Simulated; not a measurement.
# ReSbC3: a trial structure relaxed, part 4 of 4

Aim: relax a trial structure of ReSbC3 and see where it ends.

DFT PBE, scalar-relativistic, plane waves, PAW. The steps go on from the part before.

## (7) Relaxation repeated from the relaxed cell

The input, input.yaml:

```yaml
crystal:
  lattice:
    - [4.5794148072, 0.0, 0.0]
    - [-2.2897074036, 3.9658895575, 0.0]
    - [0.0, 0.0, 5.3485120142]
  atoms:
    - { symbol: Re, position: [0.0, 0.0, 0.0], spin: 3.17 }
    - { symbol: Sb, position: [0.0, 0.0, 0.5] }
    - { symbol: C, position: [0.5, 0.0, 0.5] }
    - { symbol: C, position: [0.0, 0.5, 0.5] }
    - { symbol: C, position: [0.5, 0.5, 0.5] }
basis:
  ecutwfc: 420
kpoints:
  mp_grid: { grid: [12, 12, 8] }
hamiltonian:
  xc: pbe
scf:
  occupations: { method: gaussian, width: 0.1 }
output:
  forces: true
  stress: true
  eigenvalues: true
  populations: true
magnetization:
  spin_polarized: true
relax:
  adjacent_minimum: "off"
  f_tol: 0.01
  max_steps: 80
  cell: { stress_tol: 0.05 }
```

Launch:

```sh
$ dft run input.yaml --threads 1 --pin off --max-ram 2048MiB --backend cpu --events-out ev --progress --plain --runs-dir out
```

Standard output:

```text
Warning: RAYON_NUM_THREADS=1 ignored (pool sized by the plan → 1); use --threads N
Engine: dft, aarch64-unknown-linux-gnu
Pseudopotentials: kind: paw
Pseudopotential: Re, paw, valence charge 15, recommended cutoff 420 eV (normal), Re.paw
Pseudopotential: Sb, paw, valence charge 15, recommended cutoff 420 eV (normal), Sb.paw
Pseudopotential: C, paw, valence charge 4, recommended cutoff 420 eV (normal), C.paw
Functional definition: PBE
  parameter kappa = 0.804
  parameter beta = 0.06672455060314922
  exchange = pbe_x(kappa = kappa, mu = beta*pi^2/3)
  correlation = pbe_c(beta = beta)
Crystal: 5 atoms, lattice volume = 97.137 Å³
Basis set: ecut = 420 eV, 1883 PW (Γ), exchange–correlation on 64×64×72 points (8 copies of the dense FFT grid, shifted against one another)
Bands: 28, of which v1, the nominal top of the filled ones, is band 21 counted from 1 (20 counted from 0)
Symmetry: 24 space group operations
Space group: P6/mmm (ITA 191), of the structure as read, at distance tolerance 4.6e-5 Å
Magnetic group: BNS 191.233 (UNI 1463), of the structure as read, at distance tolerance 4.6e-5 Å
k-points: 95 of 1152
Non-local potential: Re, projectors of the file, l = 0: 3, l = 1: 2, l = 2: 2, l = 3: 1
Non-local potential: Sb, projectors of the file, l = 0: 2, l = 1: 2, l = 2: 2, l = 3: 2
Non-local potential: C, projectors of the file, l = 0: 2, l = 1: 2, l = 2: 1
PAW form: soft (Blöchl's): semilocal exchange-correlation on the pseudo side does not see the compensation charge
PAW one-centre angular grid: Re, 590 points (default); XC on 64 Gauss nodes
PAW one-centre angular grid: Sb, 590 points (default); XC on 64 Gauss nodes
PAW one-centre angular grid: C, 110 points (default); XC on 64 Gauss nodes
Initial density: superposition of atomic densities (chi_scale 0.1, normalization cell, long waves kept (reshape's long-wave potential 0.07 eV rms))
Starting moments: Σ|m| = 3.17 μB on 1 of 5 sites
Initial wavefunctions: pseudopotential atomic-orbital guess
Functional: x = pbe(κ = 0.804, μ = 0.2195149727645171), c = pbe(β = 0.06672455060314922)
SCF iter   1: F=—  HF=-18085.032142 eV  |F-HF|=—  |Δ(HF+E_count)|=         —  Δρ=2.10e-2 (↑2.07e-2 ↓2.10e-2)  dr2=1.69e0  dr2_m=1.18e-1  M=3.379 μB ∫|m|=3.696 μB  β_m=0.30  ethr=3.10e-3  ⟨swp⟩=5.7  Hψ=21826  notcnv=0
Mixer restart at iter 1: flushing history
preconditioner: auto → Kerker (q_TF=auto, 2.372 Å⁻¹)  [metal: Δε(μ)=0.003 eV  Ē_g=6.308 eV  σ=0.100 eV  W_gap=0.02  n_scr=22 (ndim 8)  ℏωp=18.5 eV  f_vac=0.034  D(μ)=5.18/eV (n_scr^D=52)]
spin=Collinear: Kerker preconditioning applied to the charge; magnetization (m = ρ↑ − ρ↓) channel mixes plain (no charge-response kernel on spin).
SCF iter   2: F=—  HF=-18085.059522 eV  |F-HF|=—  |Δ(HF+E_count)|=   2.74e-2  Δρ=1.59e-2 (↑1.59e-2 ↓1.57e-2)  dr2=9.08e-1  dr2_m=7.31e-2  M=3.419 μB ∫|m|=3.800 μB  β_m=0.65  ethr=3.10e-3  ⟨swp⟩=1.8  Hψ=7276  notcnv=0  defer=37
SCF iter   3: F=—  HF=-18085.137789 eV  |F-HF|=—  |Δ(HF+E_count)|=   7.83e-2  Δρ=4.72e-3 (↑3.10e-3 ↓4.72e-3)  dr2=6.37e-2  dr2_m=6.17e-3  M=3.583 μB ∫|m|=4.210 μB  β_m=0.71  ethr=2.16e-3  ⟨swp⟩=2.8  Hψ=10339  notcnv=0  defer=180
SCF iter   4: F=—  HF=-18085.181724 eV  |F-HF|=—  |Δ(HF+E_count)|=         —  Δρ=4.44e-3 (↑2.37e-3 ↓4.44e-3)  dr2=4.48e-2  dr2_m=8.41e-3  M=3.707 μB ∫|m|=4.375 μB  β_m=0.71  ethr=1.52e-4  ⟨swp⟩=1.8  Hψ=8186  notcnv=0  defer=180
Mixer restart at iter 4: flushing history
SCF iter   5: F=—  HF=-18085.182998 eV  |F-HF|=—  |Δ(HF+E_count)|=   1.27e-3  Δρ=1.65e-3 (↑1.37e-3 ↓1.65e-3)  dr2=1.03e-2  dr2_m=1.35e-3  M=3.700 μB ∫|m|=4.406 μB  β_m=0.86  ethr=1.07e-4  ⟨swp⟩=1.7  Hψ=6021  notcnv=0  defer=181
SCF iter   6: F=—  HF=-18085.182864 eV  |F-HF|=—  |Δ(HF+E_count)|=   1.34e-4  Δρ=5.08e-4 (↑3.97e-4 ↓5.08e-4)  dr2=2.39e-3  dr2_m=4.79e-5  M=3.686 μB ∫|m|=4.435 μB  β_m=0.93  ethr=2.44e-5  ⟨swp⟩=1.7  Hψ=5878  notcnv=0  defer=178
SCF iter   7: F=—  HF=-18085.183100 eV  |F-HF|=—  |Δ(HF+E_count)|=   2.35e-4  Δρ=2.97e-4 (↑2.59e-4 ↓2.97e-4)  dr2=3.33e-4  dr2_m=3.90e-5  M=3.668 μB ∫|m|=4.445 μB  β_m=0.96  ethr=5.70e-6  ⟨swp⟩=1.9  Hψ=6286  notcnv=0  defer=178
SCF iter   8: F=—  HF=-18085.183313 eV  |F-HF|=—  |Δ(HF+E_count)|=         —  Δρ=1.52e-4 (↑7.54e-5 ↓1.52e-4)  dr2=6.68e-5  dr2_m=5.67e-6  M=3.657 μB ∫|m|=4.452 μB  β_m=0.96  ethr=7.92e-7  ⟨swp⟩=2.1  Hψ=7285  notcnv=0  defer=178
Mixer restart at iter 8: flushing history
SCF iter   9: F=—  HF=-18085.183358 eV  |F-HF|=—  |Δ(HF+E_count)|=   4.55e-5  Δρ=7.05e-5 (↑5.15e-5 ↓7.05e-5)  dr2=2.49e-5  dr2_m=1.83e-6  M=3.655 μB ∫|m|=4.455 μB  β_m=0.98  ethr=1.59e-7  ⟨swp⟩=2.5  Hψ=8207  notcnv=0  defer=178
SCF iter  10: F=—  HF=-18085.183372 eV  |F-HF|=—  |Δ(HF+E_count)|=   1.36e-5  Δρ=4.19e-5 (↑2.71e-5 ↓4.19e-5)  dr2=6.21e-6  dr2_m=4.35e-7  M=3.653 μB ∫|m|=4.456 μB  β_m=0.99  ethr=5.94e-8  ⟨swp⟩=2.4  Hψ=7991  notcnv=0  defer=178
SCF iter  11: F=—  HF=-18085.183375 eV  |F-HF|=—  |Δ(HF+E_count)|=   3.06e-6  Δρ=1.97e-5 (↑1.62e-5 ↓1.97e-5)  dr2=1.70e-6  dr2_m=1.32e-7  M=3.652 μB ∫|m|=4.456 μB  β_m=1.00  ethr=1.48e-8  ⟨swp⟩=2.2  Hψ=8408  notcnv=0  defer=178
SCF iter  12: F=—  HF=-18085.183376 eV  |F-HF|=—  |Δ(HF+E_count)|=   1.60e-6  Δρ=1.65e-5 (↑6.41e-6 ↓1.65e-5)  dr2=1.29e-6  dr2_m=3.42e-8  M=3.652 μB ∫|m|=4.456 μB  β_m=1.00  ethr=4.05e-9  ⟨swp⟩=2.7  Hψ=8714  notcnv=0  defer=178
SCF iter  13: F=—  HF=-18085.183377 eV  |F-HF|=—  |Δ(HF+E_count)|=   4.23e-7  Δρ=1.88e-6 (↑1.69e-6 ↓1.88e-6)  dr2=9.94e-9  dr2_m=2.19e-9  M=3.651 μB ∫|m|=4.457 μB  β_m=1.00  ethr=3.08e-9  ⟨swp⟩=2.1  Hψ=7042  notcnv=0  defer=178
iter 14 did not close the SCF: its close was put off until two iterations running show no level that it waits for move by more than its bar (scf_convergence_deferred on its scf_iter line)
SCF iter  14: F=-18085.183377 eV  HF=-18085.183377 eV  |F-HF|=9.22e-9  |Δ(HF+E_count)|=   1.99e-9  Δρ=1.13e-6 (↑1.02e-6 ↓1.13e-6)  dr2=1.13e-8  dr2_m=4.11e-10  M=3.651 μB ∫|m|=4.457 μB  β_m=1.00  ethr=2.37e-11  ⟨swp⟩=5.7  Hψ=17476  notcnv=0
iter 15 did not close the SCF: its close was put off until two iterations running show no level that it waits for move by more than its bar (scf_convergence_deferred on its scf_iter line)
SCF iter  15: F=-18085.183377 eV  HF=-18085.183377 eV  |F-HF|=3.71e-10  |Δ(HF+E_count)|=  1.16e-10  Δρ=2.94e-7 (↑2.94e-7 ↓2.13e-7)  dr2=4.82e-10  dr2_m=9.58e-12  M=3.651 μB ∫|m|=4.456 μB  β_m=0.99  ethr=2.37e-11  ⟨swp⟩=1.5  Hψ=13584  notcnv=0
SCF iter  16: F=-18085.183377 eV  HF=-18085.183377 eV  |F-HF|=2.91e-11  |Δ(HF+E_count)|=  3.64e-12  Δρ=1.21e-7 (↑3.99e-8 ↓1.21e-7)  dr2=6.52e-11  dr2_m=2.31e-12  M=3.651 μB ∫|m|=4.456 μB  ethr=1.15e-12  ⟨swp⟩=1.0  Hψ=12726  notcnv=0
SCF 1 converged in 16 iterations: F = -18085.183377 eV  dr2 = 6.52e-11
relax step   1: F+E_penalty+E_count = -18085.18337691 eV  Δ(F+E_penalty+E_count) = +0.000e0 eV  max|allowed force component| = 5.308e-31 eV/Å  Δτ_max = 0.0000 Å  P = +0.017 GPa  Ω = 97.137 Å³  (16 SCF iters, dr2 threshold 1.00e-7 eV, accepted)
Initial density: handed on by an earlier stage of this run
Starting moments: Σ|m| = 3.17 μB on 1 of 5 sites; this step starts from the density that it was given
Initial wavefunctions: pseudopotential atomic-orbital guess (no wavefunctions were taken with the density)
iter 1 solved again at ethr=9.75e-8 eV; its pass at ethr=3.10e-3 eV (dr2=4.09e-5 eV) is discarded
SCF iter   1: F=—  HF=-18085.183376 eV  |F-HF|=—  |Δ(HF+E_count)|=         —  Δρ=2.65e-7 (↑2.65e-7 ↓2.24e-7)  dr2=1.76e-10  dr2_m=4.82e-12  M=3.651 μB ∫|m|=4.456 μB  β_m=0.65  ethr=9.75e-8  ⟨swp⟩=3.7  Hψ=37396  notcnv=0
eigensolver tolerance schedule: the retry pair's looser diagonalisation over-reported the residual by 232631.59 of it (diagonalisation noise at an unbounded share of the residual, at the tolerance the schedule requests for it); recorded, not acted on — ethr = c·dr2/N_el stays at c = 1.0e-1
preconditioner: auto → Kerker (q_TF=auto, 1.988 Å⁻¹)  [metal: Δε(μ)=0.004 eV  Ē_g=6.598 eV  σ=0.100 eV  W_gap=0.02  n_scr=20 (ndim 8)  ℏωp=18.5 eV  f_vac=0.041  D(μ)=4.41/eV (n_scr^D=40)]
spin=Collinear: Kerker preconditioning applied to the charge; magnetization (m = ρ↑ − ρ↓) channel mixes plain (no charge-response kernel on spin).
SCF iter   2: F=—  HF=-18085.183377 eV  |F-HF|=—  |Δ(HF+E_count)|=   1.03e-6  Δρ=2.13e-7 (↑2.13e-7 ↓1.42e-7)  dr2=1.08e-10  dr2_m=4.36e-12  M=3.651 μB ∫|m|=4.456 μB  β_m=0.34  ethr=1.00e-12  ⟨swp⟩=4.0  Hψ=14795  notcnv=0
SCF iter   3: F=—  HF=-18085.183377 eV  |F-HF|=—  |Δ(HF+E_count)|=  1.09e-11  Δρ=1.27e-7 (↑1.27e-7 ↓9.21e-8)  dr2=3.88e-11  dr2_m=2.26e-12  M=3.651 μB ∫|m|=4.456 μB  β_m=0.67  ethr=1.00e-12  ⟨swp⟩=1.0  Hψ=5320  notcnv=0
SCF iter   4: F=-18085.183377 eV  HF=-18085.183377 eV  |F-HF|=0.00e0  |Δ(HF+E_count)|=  3.64e-12  Δρ=5.27e-8 (↑3.68e-8 ↓5.27e-8)  dr2=1.15e-11  dr2_m=5.24e-13  M=3.651 μB ∫|m|=4.456 μB  ethr=1.00e-12  ⟨swp⟩=3.4  Hψ=18290  notcnv=0
SCF 2 converged in 4 iterations: F = -18085.183377 eV  dr2 = 1.15e-11
relax step   2: F+E_penalty+E_count = -18085.18337691 eV  Δ(F+E_penalty+E_count) = -5.457e-11 eV  max|allowed force component| = 8.546e-31 eV/Å  Δτ_max = 0.0000 Å  P = +0.017 GPa  Ω = 97.137 Å³  stress off target by 2.61e-2 GPa  SCF on the basis re-selected at this cell (its energy is not comparable with the rows above)  (4 SCF iters)
basis re-selected at this cell: Δ(F+E_penalty+E_count) = -5.457e-11 eV, ΔP = -0.000 GPa vs the last step (what re-selecting the basis moved, of the pressure what is left beyond the Pulay correction that the steps carried, after the strain that the cell walked since its last selection, with what the two solves' SCF thresholds leave and, on support functions, any second-order correction that the steps lacked; it is no measure of the basis error at this ecutwfc). This SCF's stress stands 2.61e-2 GPa from its target on what of the cell is left free (relax.cell.stress_tol is 5.00e-2 GPa) and its largest allowed force component is 8.55e-31 eV/Å (relax.f_tol is 1.00e-2 eV/Å): within both
SCF converged after 4 iterations
Magnetization: 3.6514 μB (22.8257 up, 19.1743 down)
Absolute magnetization: 4.4566 μB (∫|ρ↑−ρ↓|, with the PAW one-centre terms)
Spin contamination: 0.4472 ħ² per cell (⟨S²⟩ above its minimum at these occupations)
Per-site moments (μB) at R_I (Å): [(2.8801586385456956, 1.10313060292875), (-0.02421097304892892, 0.9445043039847838), (-0.08460112667367684, 0.9445043039847838), (-0.08460112667367675, 0.9445043039847838), (-0.0846011266736769, 0.9445043039847838)]
Free energy (F): -18085.183377 eV
Harris-Foulkes:  -18085.183377 eV  (|F-HF|=0.00e0)
Internal energy: -18085.161303 eV  (E = F + TS)
E sigma→0 (E₀):  -18085.172340 eV
Entropy (-TS):   -0.022074 eV (-4.415 meV/atom)
Fermi energy:    7.507679 eV
--- Per-component energies (eV) ---
  E_band       = -505.459146
  E_kinetic    = 974.604666
  E_local      = -3974.404852  (includes V_loc(G=0)·N_el)
  E_nonlocal   = 508.647152
  E_hartree    = 1603.127357
  E_xc         = -672.752424
  E_vxc        = -560.890855  (∫ρ·V_xc dr)
  E_paw        = -13532.899675  (= ΣΔE_a)
  E_vpaw       = -659.669830  (= ΣTr[D̂ρ^β])
  E_aug_tail   = -0.000075  (compensation charges beyond the density's cutoff)
  E_ewald      = -2991.483452
  E_smearing   = -0.022074  (= −TS)
  E_closure    = 0.000000  (closes the sum)
  Σ components = -18085.183377   (vs F -18085.183377, Δ=0.00e0)
--- Forces (eV/Å), atoms counted from 1 ---
  atom   1  Re    -0.00000000     0.00000000     0.00000000
  atom   2  Sb     0.00000000    -0.00000000     0.00000000
  atom   3  C      0.00000000    -0.00000000     0.00000000
  atom   4  C     -0.00000000     0.00000000     0.00000000
  atom   5  C      0.00000000    -0.00000000     0.00000000
  max |Σ_I F_I| component: 1.71e-30 eV/Å
--- Stress (GPa, compression-positive) ---
        0.012931      -0.000000       0.000000
        0.000000       0.012931       0.000000
        0.000000       0.000000       0.026124
  P = ⅓ Tr σ = 0.0173 GPa (0.173 kbar)
--- Band table (eV; the first three rows and the last of 190) ---
  k-point 0 ↑: bands = ["-73.1260", "-35.3350", "-35.3350", "-35.1075", "-21.7917", "-21.7917", "-21.7250", "-21.6659", "-21.6659", "-7.1292", "0.3130", "0.3130", "1.1586", "1.1586", "1.5506", "2.5156", "2.9064", "4.7061", "5.6175", "5.6175", "5.7412", "5.7412", "8.4456", "8.5286", "8.5286", "9.3985", "10.1832", "12.6961"]
  k-point 1 ↑: bands = ["-73.1260", "-35.3350", "-35.3350", "-35.1083", "-21.7917", "-21.7917", "-21.7217", "-21.6657", "-21.6657", "-7.1097", "0.3165", "0.3165", "1.1370", "1.1370", "1.5208", "2.5168", "2.7322", "4.9084", "5.6802", "5.6802", "5.7075", "5.7075", "7.7629", "8.5693", "8.5693", "10.1832", "10.2881", "12.6963"]
  k-point 2 ↑: bands = ["-73.1260", "-35.3351", "-35.3351", "-35.1104", "-21.7917", "-21.7917", "-21.7135", "-21.6652", "-21.6652", "-7.0615", "0.3251", "0.3251", "1.0866", "1.0866", "1.3771", "2.5198", "2.5525", "5.0477", "5.6295", "5.6295", "5.8342", "5.8342", "7.2927", "8.6646", "8.6646", "10.1836", "11.4718", "12.6951"]
  k-point 94 ↓: bands = ["-71.6384", "-33.4579", "-33.2049", "-33.2049", "-21.7993", "-21.7993", "-21.7118", "-21.6823", "-21.6823", "-4.5939", "-4.1914", "-4.1914", "2.4191", "2.7314", "4.4561", "4.4561", "5.4080", "5.4080", "7.8220", "7.9572", "7.9572", "8.7543", "8.7543", "9.3365", "9.3365", "9.7125", "9.7943", "10.9289"]
--- Relaxed structure (1 steps of the walk, 1 accepted, 1 SCFs on fresh bases) ---
  F+E_penalty+E_count = -18085.18337691 eV   max|allowed force component| = 8.546e-31 eV/Å   (the final SCF, on the basis selected at the relaxed cell)
  cell:  # Å, volume = 97.1368 Å³
    - [4.579414807198951, 0.0, 0.0]
    - [-2.2897074035994756, 3.9658895575009088, 0.0]
    - [0.0, 0.0, 5.3485120142]
  atoms:
    - { symbol: Re, position: [0.0, 0.0, 0.0] }
    - { symbol: Sb, position: [0.0, 0.0, 0.5] }
    - { symbol: C, position: [0.5, 0.0, 0.5] }
    - { symbol: C, position: [0.0, 0.5, 0.5] }
    - { symbol: C, position: [0.5, 0.5, 0.5] }
--- Löwdin populations: 5 sites ---
  site symbol       q [e]    m [muB]
     0     Re     14.5817     4.0670
     1     Sb     13.8723    -0.0346
     2      C      4.4339    -0.1326
     3      C      4.4339    -0.1326
     4      C      4.4339    -0.1326
  spilling = 0.005817 (of n_electrons = 42.000000)
```

Wall time 80 s (1 thread of Arm Neoverse V2, shared host); peak memory 0.65 GiB.

Step by step:

```
step  energy from step 1 (eV/cell)  largest force component (eV/Å)  pressure (GPa)  volume (Å³)
   1                        0.0000                          0.0000            0.02        97.14
   2                        0.0000                          0.0000            0.02        97.14
```

Step 1 is the start. Step 2 repeats the geometry before it on a plane-wave basis chosen anew for that cell, so its energy need not be comparable with the rows above.

|  | before | after | change |
| --- | --- | --- | --- |
| a (Å) | 4.579 | 4.579 | 0.0 % |
| b (Å) | 4.579 | 4.579 | 0.0 % |
| c (Å) | 5.349 | 5.349 | 0.0 % |
| volume (Å³/atom) | 19.43 | 19.43 | 0.0 % |
| shortest distance (Å) | 2.290 | 2.290 | 0.0 % |
| space group (0.01 Å) | P6/mmm | P6/mmm | same |

The run keeps the 24 symmetry operations of the start, so it could not have lowered the symmetry.

Per atom:

```csv
atom,moment in the atom's sphere (μB),Löwdin electrons
Re1,2.88,14.58
Sb2,-0.02,13.87
C3,-0.08,4.43
C4,-0.08,4.43
C5,-0.08,4.43
```

The Löwdin counts miss 0.24 of the 42 electrons, which the atomic orbitals do not span, so they are no charges.

## (8) Summary of results

This closing draws on all 4 parts. Changes of volume or cell count from the first structure of part 1.

| quantity | value |
| --- | --- |
| symmetry at the end (tolerance 0.05 Å) | space group P6/mmm (No. 191) |
| conventional cell | a = 4.579 Å, b = 4.579 Å, c = 5.349 Å, α = 90.00°, β = 90.00°, γ = 120.00° |
| volume | 19.43 Å³/atom |
| energy over the elements | +4.04 eV/atom |
| gap on the mesh | none (metal) |
| total moment | 3.65 μB/cell |

**Reading.** The space group P6/mmm (No. 191) is kept, and the volume per atom grows by 10.5 % from the first guess. With a positive formation energy it can't be a ground state. No finished test with a distortion of lower symmetry is shown, so the end may be a saddle point. The runs treat Re, Sb without spin-orbit coupling. Other magnetic orders were not searched.
